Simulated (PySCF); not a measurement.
# FeF₅ (-3): ligand-field states, part 2 of 2

PySCF 2.14.0. Atoms count from 0. The steps go on from the part before.

### Step 5. Ligand-field states: state-averaged CASSCF (apical angle at 105°) in water

What the job is given:

```
{"job": {"kind": "lf", "basis": {"metal": "x2c-TZVPall", "ligand": "x2c-SVPall"}, "nevpt": true, "solvent": "water", "reuse": true}, "charge": -3, "metal": "Fe", "open_shell": "d6"}
Fe     0.000000     0.000000     0.000000
F      0.000000     0.000000     2.020000
F      1.951170     0.000000    -0.522814
F     -1.951170     0.000000    -0.522814
F      0.000000     1.951170    -0.522814
F     -0.000000    -1.951170    -0.522814
```

With the program's defaults for keys left out, this is: state-averaged CASSCF of the metal d shell, SC-NEVPT2 on the averaged canonical orbitals, state-interaction spin-orbit coupling.

Standard output:

```text
basis functions 118, electrons 74, active (6e, 5o)
start from the orbitals of the previous structure
stage 1: DIIS on the effective Fock matrix, level shift 0.30
cycle   1  E = -1768.0258706198  dE = -1.768e+03  max|g| = 1.317e+00
cycle   2  E = -1768.8424460201  dE = -8.166e-01  max|g| = 3.305e-01
cycle   3  E = -1768.9077328994  dE = -6.529e-02  max|g| = 1.089e-01
cycle   4  E = -1768.9160088000  dE = -8.276e-03  max|g| = 5.514e-02
cycle   5  E = -1768.9207046385  dE = -4.696e-03  max|g| = 2.921e-02
cycle   6  E = -1768.9211999288  dE = -4.953e-04  max|g| = 1.411e-02
cycle   7  E = -1768.9213680924  dE = -1.682e-04  max|g| = 6.396e-03
cycle   8  E = -1768.9214462882  dE = -7.820e-05  max|g| = 2.844e-03
cycle   9  E = -1768.9214621609  dE = -1.587e-05  max|g| = 1.853e-03
cycle  10  E = -1768.9214669006  dE = -4.740e-06  max|g| = 1.161e-03
cycle  11  E = -1768.9214688446  dE = -1.944e-06  max|g| = 6.781e-04
cycle  12  E = -1768.9214695302  dE = -6.855e-07  max|g| = 3.849e-04
cycle  13  E = -1768.9214696826  dE = -1.525e-07  max|g| = 2.217e-04
cycle  14  E = -1768.9214697325  dE = -4.986e-08  max|g| = 1.235e-04
cycle  15  E = -1768.9214697521  dE = -1.963e-08  max|g| = 6.787e-05
cycle  16  E = -1768.9214697580  dE = -5.845e-09  max|g| = 3.679e-05
cycle  17  E = -1768.9214697604  dE = -2.475e-09  max|g| = 1.950e-05
cycle  18  E = -1768.9214697615  dE = -1.023e-09  max|g| = 1.306e-05
cycle  19  E = -1768.9214697619  dE = -4.543e-10  max|g| = 6.930e-06
converged average energy = -1768.9214697619

 mult deg   label        CASSCF/cm-1   NEVPT2/cm-1
   5   2   5E                  0.0           0.0
   5   1   5B2               497.2         423.6
   5   1   5A1              2184.7        2520.6
   5   1   5B1              8288.3        9860.5
   3   2   3E              17078.7       13724.5
   3   1   3A2             19339.7       16523.9
   3   1   3B2             19812.6       17316.2
   3   1   3A2             21270.8       19164.9
   3   2   3E              21628.3       20205.2
   1   1   1A1             25250.3       21234.1
   3   2   3E              22955.2       21377.0
   3   1   3A2             24797.3       21890.9
   3   2   3E              24846.9       22010.1
   3   1   3B2             24753.0       22544.1
   3   1   3A1             24015.4       23101.2
   3   1   3B1             24573.5       23350.6
   1   2   1E              27292.5       23848.2
   3   2   3E              27098.1       25207.8
   3   2   3E              28040.0       25617.4
   3   1   3B1             28375.9       26181.8
   3   1   3B2             28466.9       26238.8
   3   1   3A1             28616.8       26542.3
   1   1   1B1             30182.7       26924.8
   1   1   1B2             30770.1       28247.5
   3   2   3E              29949.5       28401.0
   1   1   1A2             31014.5       28830.5
   1   1   1B2             32901.6       30079.8
   3   1   3A1             31844.9       30113.6
   1   1   1A1             33210.5       30319.5
   3   1   3A2             31178.4       30637.5
   1   2   1E              32452.8       30697.1
   3   1   3B1             32170.8       31275.4
   3   1   3B2             35395.0       31547.1
   3   2   3E              33260.8       31698.0
   1   2   1E              34292.8       31962.0
   3   1   3A2             33868.3       32718.9
   1   1   1B1             35103.3       33544.9
   1   1   1A2             36531.6       34398.7
   3   2   3E              37756.8       34972.6
   1   1   1B2             39844.5       35049.1
   1   1   1A1             37556.8       35520.5
   3   1   3A1             39797.6       37168.4
   3   1   3B1             40346.9       37709.1
   1   1   1A1             39064.7       37885.7
   1   2   1E              39961.2       38084.1
   1   1   1B2             41050.6       38257.7
   1   2   1E              43952.7       38295.9
   1   2   1E              39555.7       38436.1
   1   1   1B1             39968.6       38960.8
   1   1   1A1             44128.3       41488.0
   1   1   1A1             47983.7       42914.5
   1   1   1B1             47935.5       42980.9
   1   2   1E              49853.3       44264.9
   1   1   1B1             51535.3       46285.5
   1   1   1B2             52533.4       47534.7
   1   2   1E              53154.7       48161.0
   1   1   1A2             53880.5       48906.5
   3   2   3E              58527.5       51315.9
   3   2   3E              59504.4       52408.0
   3   1   3B1             59713.0       52913.0

spin-orbit levels / cm-1
      0.00  x2  5E 0.93 5B2 0.07
     22.95  x1  5E 0.87 5B2 0.13
    107.84  x1  5E 0.99
    154.91  x2  5E 0.94 5B2 0.05
    222.89  x1  5E 0.89 5B2 0.08
    297.61  x1  5E 0.88 5B2 0.12
    426.39  x2  5E 0.99
    679.71  x1  5B2 0.91 5E 0.08
    688.75  x1  5B2 0.88 5E 0.12
    744.99  x2  5B2 0.88 5E 0.12
    763.01  x1  5B2 0.87 5E 0.12
   2788.63  x1  5A1 0.99
   2788.84  x1  5A1 0.99
   2815.81  x2  5A1 0.98
   2824.59  x1  5A1 0.97
  10106.32  x1  5B1 1.00
  10107.77  x2  5B1 1.00
  10112.07  x1  5B1 1.00
  10112.10  x1  5B1 1.00
  13734.82  x1  3E 0.99
  13768.83  x1  3E 1.00
  13946.47  x2  3E 0.98
  14059.80  x1  3E 0.97
  14195.81  x1  3E 1.00
  16787.17  x2  3A2 0.98
  16827.85  x1  3A2 0.98
  17540.15  x2  3B2 0.99
  17562.68  x1  3B2 0.99
  19242.03  x1  3A2 0.94 1A1 0.04
  19390.17  x2  3A2 0.98
```

Run time: 6.6 s. Hardware: 1 thread of Arm Neoverse V1, shared host; peak memory 0.31 GiB.

In short:

```
             quantity     value
spin-orbit constant ζ  403 cm⁻¹
```

Powder susceptibility:

```
T (K)  χT (cm³ K/mol)  μ(eff)
    2           2.723    4.67
   20           3.511    5.30
  100           4.116    5.74
  300           4.120    5.74
```

### Step 6. Ligand-field states: state-averaged CASSCF (apical angle at 110°) in water

What the job is given:

```
{"job": {"kind": "lf", "basis": {"metal": "x2c-TZVPall", "ligand": "x2c-SVPall"}, "nevpt": true, "solvent": "water", "reuse": true}, "charge": -3, "metal": "Fe", "open_shell": "d6"}
Fe     0.000000     0.000000     0.000000
F      0.000000     0.000000     2.020000
F      1.898179     0.000000    -0.690881
F     -1.898179     0.000000    -0.690881
F      0.000000     1.898179    -0.690881
F     -0.000000    -1.898179    -0.690881
```

With the program's defaults for keys left out, this is: state-averaged CASSCF of the metal d shell, SC-NEVPT2 on the averaged canonical orbitals, state-interaction spin-orbit coupling.

Standard output:

```text
basis functions 118, electrons 74, active (6e, 5o)
start from the orbitals of the previous structure
stage 1: DIIS on the effective Fock matrix, level shift 0.30
cycle   1  E = -1768.6606991361  dE = -1.769e+03  max|g| = 9.406e-01
cycle   2  E = -1768.8920664987  dE = -2.314e-01  max|g| = 1.751e-01
cycle   3  E = -1768.9095671057  dE = -1.750e-02  max|g| = 5.262e-02
cycle   4  E = -1768.9115438578  dE = -1.977e-03  max|g| = 2.748e-02
cycle   5  E = -1768.9128738049  dE = -1.330e-03  max|g| = 1.459e-02
cycle   6  E = -1768.9130352295  dE = -1.614e-04  max|g| = 6.737e-03
cycle   7  E = -1768.9130883740  dE = -5.314e-05  max|g| = 3.060e-03
cycle   8  E = -1768.9131014630  dE = -1.309e-05  max|g| = 1.468e-03
cycle   9  E = -1768.9131061577  dE = -4.695e-06  max|g| = 9.536e-04
cycle  10  E = -1768.9131071403  dE = -9.826e-07  max|g| = 5.915e-04
cycle  11  E = -1768.9131074017  dE = -2.614e-07  max|g| = 3.377e-04
cycle  12  E = -1768.9131074933  dE = -9.160e-08  max|g| = 1.926e-04
cycle  13  E = -1768.9131075193  dE = -2.599e-08  max|g| = 1.100e-04
cycle  14  E = -1768.9131075274  dE = -8.105e-09  max|g| = 6.073e-05
cycle  15  E = -1768.9131075300  dE = -2.646e-09  max|g| = 3.373e-05
cycle  16  E = -1768.9131075306  dE = -5.009e-10  max|g| = 1.826e-05
cycle  17  E = -1768.9131075307  dE = -1.983e-10  max|g| = 1.005e-05
cycle  18  E = -1768.9131075308  dE = -5.912e-11  max|g| = 5.418e-06
converged average energy = -1768.9131075308

 mult deg   label        CASSCF/cm-1   NEVPT2/cm-1
   5   1   5B2                 0.0           0.0
   5   2   5E                503.3         696.8
   5   1   5A1              2402.5        2974.6
   5   1   5B1              7133.1        8686.0
   3   2   3E              17991.4       14969.7
   3   1   3A2             19776.2       17363.6
   3   1   3B2             20517.1       18623.8
   3   1   3A2             22040.8       20239.1
   3   2   3E              21890.8       20658.9
   3   1   3A2             24506.0       21554.8
   3   2   3E              23422.2       22104.1
   3   2   3E              24946.4       22357.2
   3   1   3B2             24917.5       22605.4
   1   1   1A1             26595.5       22923.4
   3   1   3A1             23862.8       23068.4
   3   1   3B1             24700.8       23695.4
   1   2   1E              28154.3       25026.2
   3   2   3E              26957.9       25070.7
   3   2   3E              28163.5       25919.2
   3   1   3B2             28197.1       26170.0
   3   1   3A1             28432.0       26529.3
   3   1   3B1             28618.7       26837.0
   1   1   1B1             30651.2       27676.3
   1   1   1B2             30949.9       28724.5
   3   2   3E              29895.2       28759.3
   3   1   3A2             30242.6       29650.7
   1   1   1A2             31866.0       29917.9
   3   1   3A1             31561.6       30096.2
   3   1   3B1             31426.8       30426.5
   1   1   1A1             33169.3       30504.2
   3   2   3E              32458.5       31018.2
   1   1   1B2             33315.4       31048.7
   1   2   1E              32815.8       31241.3
   3   1   3B2             35372.6       31604.6
   1   2   1E              34238.1       32186.0
   3   1   3A2             33273.0       32262.6
   1   1   1B1             35087.9       33708.6
   1   1   1A2             36119.4       34053.7
   3   2   3E              37449.0       34531.7
   1   1   1B2             40849.2       35188.8
   1   1   1A1             37507.4       35772.6
   3   1   3A1             38998.6       36308.1
   3   1   3B1             39679.2       36994.4
   1   1   1A1             38827.0       37888.5
   1   2   1E              39575.3       37924.4
   1   2   1E              39057.8       38221.5
   1   2   1E              43905.3       38222.9
   1   1   1B2             40287.7       38514.0
   1   1   1B1             39338.2       38621.3
   1   1   1A1             43738.0       41054.3
   1   1   1A1             46954.0       41856.1
   1   1   1B1             48221.7       43351.0
   1   2   1E              50326.0       44900.2
   1   1   1B1             50994.7       45730.8
   1   1   1B2             52323.6       47438.1
   1   2   1E              52671.6       47721.9
   1   1   1A2             53084.9       48175.1
   3   2   3E              58812.4       51608.5
   3   1   3B1             59614.8       52918.3
   3   2   3E              60071.3       53208.0

spin-orbit levels / cm-1
      0.00  x1  5B2 0.88 5E 0.12
      8.59  x2  5B2 0.89 5E 0.10
     40.57  x1  5B2 0.97
     42.69  x1  5B2 0.97
    608.37  x2  5E 0.96 5B2 0.03
    645.17  x1  5E 0.99
    745.68  x1  5E 0.87 5B2 0.12
    777.30  x2  5E 0.91 5B2 0.07
    816.79  x1  5E 0.94 5A1 0.03
    905.96  x1  5E 0.98
    969.53  x2  5E 0.99
   3089.38  x1  5A1 0.99
   3089.59  x1  5A1 0.99
   3120.68  x2  5A1 0.97
   3130.72  x1  5A1 0.97 5E 0.03
   8779.05  x1  5B1 1.00
   8780.66  x2  5B1 1.00
   8785.43  x1  5B1 1.00
   8785.46  x1  5B1 1.00
  14830.17  x1  3E 0.99
  14861.76  x1  3E 1.00
  15034.70  x2  3E 0.98
  15139.98  x1  3E 0.97
  15277.11  x1  3E 1.00
  17467.90  x2  3A2 0.98
  17507.53  x1  3A2 0.98
  18688.51  x2  3B2 0.99
  18710.50  x1  3B2 0.99
  20163.43  x1  3A2 0.91 3E 0.05
  20281.52  x2  3A2 0.91 3E 0.08
```

Run time: 6.5 s. Hardware: 1 thread of Arm Neoverse V1, shared host; peak memory 0.31 GiB.

In short:

```
             quantity     value
spin-orbit constant ζ  403 cm⁻¹
```

Powder susceptibility:

```
T (K)  χT (cm³ K/mol)  μ(eff)
    2           1.208    3.11
   20           3.426    5.23
  100           3.653    5.41
  300           3.758    5.48
```

### Step 7. The runs side by side

From the NEVPT2 states (cm⁻¹; the spread is that of the fitted one-electron ligand-field levels):

```
step              setting  ground state   next state  orbital spread  Racah B    ζ  μ(eff), 300 K
   2             as given            5E  5B2 at 1372           10048      988  403           5.61
   3   apical angle at 90            5E  5A1 at 2542           11570      993  404           5.57
   4   apical angle at 95            5E  5B2 at 2098           11047      992  404           5.58
   5  apical angle at 105            5E   5B2 at 424            8650      982  403           5.74
   6  apical angle at 110           5B2    5E at 697            7668      974  403           5.48
```

### Step 8. Outcome

The summary covers parts 1 to 2.

| quantity | value |
| --- | --- |
| spin-orbit constant ζ (step 2, state-averaged CASSCF in water) | 403 cm⁻¹ |
| ground multiplicity, μ(eff) at 300 K (step 2, 5 donors at 2.02 Å) | 5, 5.61 μB |
| ground multiplicity, μ(eff) at 300 K (step 3, 5 donors at 2.02 Å) | 5, 5.57 μB |
| ground multiplicity, μ(eff) at 300 K (step 4, 5 donors at 2.02 Å) | 5, 5.58 μB |
| ground multiplicity, μ(eff) at 300 K (step 5, 5 donors at 2.02 Å) | 5, 5.74 μB |
| ground multiplicity, μ(eff) at 300 K (step 6, 5 donors at 2.02 Å) | 5, 5.48 μB |

**Reading.** In step 2, χT goes from 3.08 at 2 K to 3.94 cm³ K/mol at 300 K, as higher levels fill or mix in. The spread of the ligand-field levels runs from 7668 cm⁻¹ (apical angle at 110) to 11570 cm⁻¹ (apical angle at 90); μ(eff) at 300 K: 5.48 to 5.74 μB.
